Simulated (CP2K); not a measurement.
# CH6FGeNO (SMILES [OH][GeH2][NH]CF): GFN0-xTB, part 2 of 2

CP2K 2026.2. Earlier steps stand in the parts before.

## Step 3: The distorted shape, same level

The input, molecule.xyz:

```xyz
11

O     -0.941798     1.014499    -2.688607
Ge    -0.902598    -0.465201    -1.705607
N      0.804102    -1.156201    -1.586907
C      1.727002    -0.515301    -0.751207
F      2.007902     0.810399    -1.161007
H     -0.234298     1.613999    -2.434107
H     -1.723200     0.114800     1.201200
H     -1.799898    -1.454001    -2.449907
H      1.208202    -1.463001    -2.460607
H      2.689302    -1.031801    -0.741207
H      1.333502    -0.425001     0.264393
```

The input, job.inp:

```
&GLOBAL
    PROJECT job
    RUN_TYPE ENERGY
    PRINT_LEVEL MEDIUM
&END GLOBAL
&FORCE_EVAL
    METHOD Quickstep
    &DFT
        CHARGE 0
        MULTIPLICITY 1
        &QS
            METHOD XTB
            EPS_DEFAULT 1.0E-10
            &XTB
                GFN_TYPE 0
                CHECK_ATOMIC_CHARGES F
            &END XTB
        &END QS
        &POISSON
            PERIODIC NONE
            POISSON_SOLVER ANALYTIC
        &END POISSON
        &SCF
            SCF_GUESS ATOMIC
            EPS_SCF 1.0E-07
            MAX_SCF 150
            ADDED_MOS 4
            &DIAGONALIZATION
                ALGORITHM STANDARD
            &END DIAGONALIZATION
            &MIXING
                METHOD DIRECT_P_MIXING
                ALPHA 0.4
            &END MIXING
            &SMEAR ON
                METHOD FERMI_DIRAC
                ELECTRONIC_TEMPERATURE [K] 300
            &END SMEAR
        &END SCF
        &PRINT
            &MOMENTS
                PERIODIC F
                REFERENCE COM
                MAX_MOMENT 1
            &END MOMENTS
            &MO ON
                ENERGIES T
                OCCUPATION_NUMBERS T
                NDIGITS 6
                &EACH
                    QS_SCF 0
                &END EACH
                ADD_LAST NUMERIC
            &END MO
            &HIRSHFELD OFF
            &END HIRSHFELD
        &END PRINT
    &END DFT
    &SUBSYS
        &CELL
            ABC [angstrom] 14.5 13.1 13.9
            PERIODIC NONE
        &END CELL
        &TOPOLOGY
            COORD_FILE_NAME molecule.xyz
            COORD_FILE_FORMAT XYZ
            &CENTER_COORDINATES
            &END CENTER_COORDINATES
        &END TOPOLOGY
    &END SUBSYS
&END FORCE_EVAL
```

Started as:

```bash
$ OMP_NUM_THREADS=1 cp2k.psmp job.inp > job.out
```

Output:

```text
CP2K| version string:                                       CP2K version 2026.2
 CP2K| Input file name                                                   job.inp

 GLOBAL| Basis set file name                                           BASIS_SET
 GLOBAL| Potential file name                                           POTENTIAL
 GLOBAL| Coordinate file name                                       molecule.xyz
 GLOBAL| Method name                                                        CP2K
 GLOBAL| Project name                                                        job
 GLOBAL| Run type                                                         ENERGY
 GLOBAL| FFT library                                                       FFTW3
 GLOBAL| Diagonalization library                                       ScaLAPACK
 GLOBAL| Global print level                                               MEDIUM
 GLOBAL| Total number of message passing processes                             1
 GLOBAL| Number of threads for this process                                    1
 GLOBAL| CPU model name                          Intel(R) Xeon(R) Platinum 8488C

 CELL| Volume [angstrom^3]:                                          2640.305000
 CELL| Vector a [angstrom]:      14.500     0.000     0.000   |a| =    14.500000
 CELL| Vector b [angstrom]:       0.000    13.100     0.000   |b| =    13.100000
 CELL| Vector c [angstrom]:       0.000     0.000    13.900   |c| =    13.900000
 CELL| Angle (b,c), alpha [degree]:                                    90.000000
 CELL| Angle (a,c), beta  [degree]:                                    90.000000
 CELL| Angle (a,b), gamma [degree]:                                    90.000000
 CELL| Numerically orthorhombic:                                             YES
 CELL| Periodicity                                                          NONE

 GENERATE| WARNING:: No connections detected for Hydrogen - Atom Nr:         7 !
 GENERATE|  Preliminary Number of Bonds generated:                             0
 GENERATE|  Achieved consistency in connectivity generation.

 xTB| Parameter file                                             xTB0_parameters
 xTB| Basis expansion STO-NG                                                   6
 xTB| Basis expansion STO-NG for Hydrogen                                      4
 xTB| Repulsive pair potential accuracy                               0.1000E-09
 xTB| Repulsive enhancement factor                                     -0.090000
 xTB| Halogen interaction potential                                            T
 xTB| Halogen interaction potential cutoff radius                         20.000
 xTB| Nonbonded interactions                                                   F
 xTB| vdW potential type:                                                  DFTD4
 xTB| D4 Dispersion: Parameter                                         dftd3.dat
 xTB| Huckel constants ks kp kd                        2.000     2.487     2.270
 xTB| Huckel constants ksp k2sh                                  2.243     1.124
 xTB| Mataga-Nishimoto exponent                                            2.000
 xTB| Repulsion potential exponent                                         1.500
 xTB| Coordination number scaling kcn(s) kcn(p) kc     0.006    -0.003    -0.005
 xTB| Electronegativity scaling                                            0.000
 xTB| Halogen potential scaling kxr kx2                          1.300     0.440
 xTB| SCC mixer:                                                       NONE
 xTB| tblite accuracy:                                                 1.000E+00
 xTB| tblite SCC mixer damping:                                            0.400
 xTB| tblite SCC mixer iterations:                                           250
 xTB| tblite SCC mixer memory:                                               250
 xTB| tblite SCC mixer solver:                                         GVD
 xTB| tblite SCC mixer omega0:                                         1.000E-02
 xTB| tblite SCC mixer min weight:                                     1.000E+00
 xTB| tblite SCC mixer max weight:                                     1.000E+05
 xTB| tblite SCC mixer weight factor:                                  1.000E-02

 vdW POTENTIAL|                                                   Pair Potential
 vdW POTENTIAL|          DFT-D4(Version 4.0)
 vdW POTENTIAL|          see
 vdW POTENTIAL|          E. Caldeweyher et al, PCCP 22: 8499 (2020)
 vdW POTENTIAL|          E. Caldeweyher et al, JCP 150: 154122 (2019)
 vdW POTENTIAL|          E. Caldeweyher et al, JCP 147: 034112 (2017)

 ATOMIC KIND INFORMATION

  1. Atomic kind: O                                     Number of atoms:       1

     Orbital Basis Set                                             Oxygen_STO-6G

       Number of orbital shell sets:                                           2
       Number of orbital shells:                                               2
       Number of primitive Cartesian functions:                               12
       Number of Cartesian basis functions:                                    4
       Number of spherical basis functions:                                    4
       Norm type:                                                              2

     AE Potential information for                                         Oxygen
       Gaussian exponent of the core charge distribution:               3.753049
       Electronic configuration (s p d ...):                       2   4   0   0

  2. Atomic kind: Ge                                    Number of atoms:       1

     Orbital Basis Set                                          Germanium_STO-6G

       Number of orbital shell sets:                                           3
       Number of orbital shells:                                               3
       Number of primitive Cartesian functions:                               18
       Number of Cartesian basis functions:                                   10
       Number of spherical basis functions:                                    9
       Norm type:                                                              2

     AE Potential information for                                      Germanium
       Gaussian exponent of the core charge distribution:               1.343725
       Electronic configuration (s p d ...):                       2   2   0   0

  3. Atomic kind: N                                     Number of atoms:       1

     Orbital Basis Set                                           Nitrogen_STO-6G

       Number of orbital shell sets:                                           2
       Number of orbital shells:                                               2
       Number of primitive Cartesian functions:                               12
       Number of Cartesian basis functions:                                    4
       Number of spherical basis functions:                                    4
       Norm type:                                                              2

     AE Potential information for                                       Nitrogen
       Gaussian exponent of the core charge distribution:               3.555556
       Electronic configuration (s p d ...):                       2   3   0   0

  4. Atomic kind: C                                     Number of atoms:       1

     Orbital Basis Set                                             Carbon_STO-6G

       Number of orbital shell sets:                                           2
       Number of orbital shells:                                               2
       Number of primitive Cartesian functions:                               12
       Number of Cartesian basis functions:                                    4
       Number of spherical basis functions:                                    4
       Norm type:                                                              2

     AE Potential information for                                         Carbon
       Gaussian exponent of the core charge distribution:               3.373250
       Electronic configuration (s p d ...):                       2   2   0   0

  5. Atomic kind: F                                     Number of atoms:       1

     Orbital Basis Set                                           Fluorine_STO-6G

       Number of orbital shell sets:                                           2
       Number of orbital shells:                                               2
       Number of primitive Cartesian functions:                               12
       Number of Cartesian basis functions:                                    4
       Number of spherical basis functions:                                    4
       Norm type:                                                              2

     AE Potential information for                                       Fluorine
       Gaussian exponent of the core charge distribution:               3.858025
       Electronic configuration (s p d ...):                       2   5   0   0

  6. Atomic kind: H                                     Number of atoms:       6

     Orbital Basis Set                                           Hydrogen_STO-4G

       Number of orbital shell sets:                                           2
       Number of orbital shells:                                               2
       Number of primitive Cartesian functions:                               16
       Number of Cartesian basis functions:                                    2
       Number of spherical basis functions:                                    2
       Norm type:                                                              2

     AE Potential information for                                       Hydrogen
       Gaussian exponent of the core charge distribution:              12.500000
       Electronic configuration (s p d ...):                       1   0   0   0

 MOLECULE KIND INFORMATION

 All atoms are their own molecule, skipping detailed information

 TOTAL NUMBERS AND MAXIMUM NUMBERS

  Total number of            - Atomic kinds:                                   6
                             - Atoms:                                         11
                             - Shell sets:                                    23
                             - Shells:                                        23
                             - Primitive Cartesian functions:                162
                             - Cartesian basis functions:                     38
                             - Spherical basis functions:                     37

  Maximum angular momentum of the orbital basis functions:                     2

 MODULE QUICKSTEP: ATOMIC COORDINATES IN ANGSTROM

   Atom Kind Element         X             Y             Z       Z(eff)     Mass
      1    1 O     8      5.863500      7.489000      5.005096   6.0000  15.9994
      2    2 Ge   32      5.902700      6.009300      5.988097   4.0000  72.6400
      3    3 N     7      7.609400      5.318300      6.106796   5.0000  14.0067
[... 7 lines of this table left out ...]
     11    6 H     1      8.138800      6.049500      7.958097   1.0000   1.0079

                        added MOs                                         4    0
                        --------------------------------------------------------
                        Smear method:                                FERMI_DIRAC
                        Electronic temperature [K]:                        300.0
                        Electronic temperature [a.u.]:                  9.50E-04
                        Accuracy threshold:                             1.00E-10
                        --------------------------------------------------------
                        No outer SCF

 PW_GRID| Information for grid number                                          1
 PW_GRID| Cutoff [a.u.]                                                      1.0
 PW_GRID| spherical cutoff:                                                   NO
 PW_GRID|   Bounds   1             -7       7                Points:          15
 PW_GRID|   Bounds   2             -6       5                Points:          12
 PW_GRID|   Bounds   3             -6       5                Points:          12
 PW_GRID| Volume element (a.u.^3)   8.249         Volume (a.u.^3)     17817.6615
 PW_GRID| Grid span                                                    FULLSPACE

 POISSON| Solver                                                        ANALYTIC
 POISSON| Periodicity                                                       NONE

 EEQ| Molecular solver time[s]                                             0.000

 Extrapolation method: initial_guess

 Number of electrons:                                                         32
 Number of occupied orbitals:                                                 16
 Number of molecular orbitals:                                                20

 Number of orbital functions:                                                 37
 Number of independent orbital functions:                                     37

 MO| EIGENVALUES AND OCCUPATION NUMBERS
 MO|
 MO|  Index      Eigenvalue [a.u.]        Eigenvalue [eV]             Occupation
 MO|      1              -0.811521             -22.082609               2.000000
 MO|      2              -0.698780             -19.014776               2.000000
 MO|      3              -0.685990             -18.666728               2.000000
[... 16 lines of this table left out ...]
 MO|     20              -0.139462              -3.794966               0.000000
 MO| Sum:                                                              32.000000
 MO| E(Fermi):           -0.376594 a.u.        -10.247638 eV
 MO| Band gap:            0.085161 a.u.          2.317359 eV

 Diagonalization                       Time:      0.00            -17.4878944705
  Core Hamiltonian energy:                                    -17.36010214891393
  Repulsive potential energy:                                   0.09358912430394
  SRB Correction energy:                                       -0.02447496842582
  Charge equilibration energy:                                 -0.21829691087715
  Dispersion energy:                                           -0.00308453499324
  Electronic entropic energy:                                  -0.00000000000000
  Fermi energy:                                                -0.37659378758668

  Total energy:                                               -17.48789447048037

 MULLIKEN POPULATION ANALYSIS

  # Atom   Element   Kind        Atomic population                    Net charge
       1     O          1                 6.086731                     -0.086731
       2     Ge         2                 3.076802                      0.923198
       3     N          3                 5.481820                     -0.481820
[... 7 lines of this table left out ...]
      11     H          6                 1.046850                     -0.046850
 # Total charge                          32.000000                     -0.000000

 TB_DIPOLE| Dipole type                                             non-periodic
 TB_DIPOLE| Ref. Point [Bohr]      12.73847143      11.86691350      11.46988923
 TB_DIPOLE| Moment [a.u.]           1.07124011      -0.96549968      -4.13651816
 TB_DIPOLE| Moment [Debye]          2.72282051      -2.45405518     -10.51397943
 TB_DIPOLE| Derivative [a.u.]       0.00000000       0.00000000       0.00000000

 MO| EIGENVALUES AND OCCUPATION NUMBERS
 MO|
 MO|  Index      Eigenvalue [a.u.]        Eigenvalue [eV]             Occupation
 MO|      1              -0.811521             -22.082609               2.000000
 MO|      2              -0.698780             -19.014776               2.000000
 MO|      3              -0.685990             -18.666728               2.000000
[... 16 lines of this table left out ...]
 MO|     20              -0.139462              -3.794966               0.000000
 MO| Sum:                                                              32.000000
 MO| E(Fermi):           -0.376594 a.u.        -10.247638 eV
 MO| Band gap:            0.085161 a.u.          2.317359 eV

 ENERGY| Total FORCE_EVAL ( QS ) energy [hartree]            -17.487894470480370

 MEMORY| Estimated peak process memory [MiB]                                 188

 -------------------------------------------------------------------------------
 ----                             MULTIGRID INFO                            ----
 -------------------------------------------------------------------------------
 total grid count     :          6806              cutoff [a.u.]            1.00

 -------------------------------------------------------------------------------
 -                                                                             -
 -                                T I M I N G                                  -
 -                                                                             -
 -------------------------------------------------------------------------------
 SUBROUTINE                       CALLS  ASD         SELF TIME        TOTAL TIME
                                MAXIMUM       AVERAGE  MAXIMUM  AVERAGE  MAXIMUM
 CP2K                                 1  1.0    0.004    0.004    0.023    0.023
 qs_init_subsys                       1  2.0    0.003    0.003    0.011    0.011
 qs_energies                          1  2.0    0.000    0.000    0.006    0.006
 parser_read_line                  1378  3.0    0.000    0.000    0.006    0.006
 parser_read_line_low                 7  4.4    0.005    0.005    0.005    0.005
 qs_energies_init_hamiltonians        1  3.0    0.000    0.000    0.002    0.002
 qs_env_setup                         1  3.0    0.000    0.000    0.002    0.002
 init_scf_run                         1  3.0    0.000    0.000    0.002    0.002
 qs_env_rebuild_pw_env                2  3.5    0.000    0.000    0.002    0.002
 pw_env_rebuild                       1  5.0    0.000    0.000    0.002    0.002
 topology_control                     1  2.0    0.000    0.000    0.002    0.002
 build_gfn0_xtb_matrices              1  4.0    0.001    0.001    0.002    0.002
 scf_env_initial_rho_setup            1  4.0    0.000    0.000    0.002    0.002
 calculate_first_density_matrix       1  5.0    0.000    0.000    0.002    0.002
 do_nonscf                            1  3.0    0.000    0.000    0.002    0.002
 -------------------------------------------------------------------------------

 -------------------------------------------------------------------------------
```

Run time: 0.95 s. Hardware: 1 thread of Intel Xeon Platinum 8488C (Sapphire Rapids), shared host; peak memory 0.19 GiB.

## Step 4: Outcome

This closing draws on all 2 parts.

At GFN0-xTB:

| quantity | value |
| --- | --- |
| first shape: total energy | -17.58609 Eh |
| first shape: dipole moment (from atomic charges alone) | 2.00 D |
| first shape: HOMO energy | -11.67 eV |
| first shape: LUMO energy | -5.05 eV |
| first shape: HOMO–LUMO gap | 6.62 eV |
| first shape: dispersion energy | -7.98 kJ/mol |
| distorted shape: total energy | -17.48789 Eh |
| distorted shape: dipole moment (from atomic charges alone) | 11.13 D |
| distorted shape: HOMO energy | -11.69 eV |
| distorted shape: LUMO energy | -9.37 eV |
| distorted shape: HOMO–LUMO gap | 2.32 eV |
| distorted shape: dispersion energy | -8.10 kJ/mol |
| energy change with the Ge2–H7 bond stretched from 1.538 to 3.076 Å | 2.672 eV |

**Reading.** One bond (distorted shape) is far stretched, which a spin-restricted single reference describes badly. With the Ge2–H7 bond stretched from 1.538 to 3.076 Å the energy rises by 2.67 eV (258 kJ/mol). The first shape isn't relaxed at this level, so the change isn't measured from a minimum. A restricted reference can't describe the breaking bond well at this length. The dipole (first shape) comes from point charges on the atoms alone, without atomic dipoles, so it is partial. The dipole (distorted shape) comes from point charges on the atoms alone, without atomic dipoles, so it is partial.
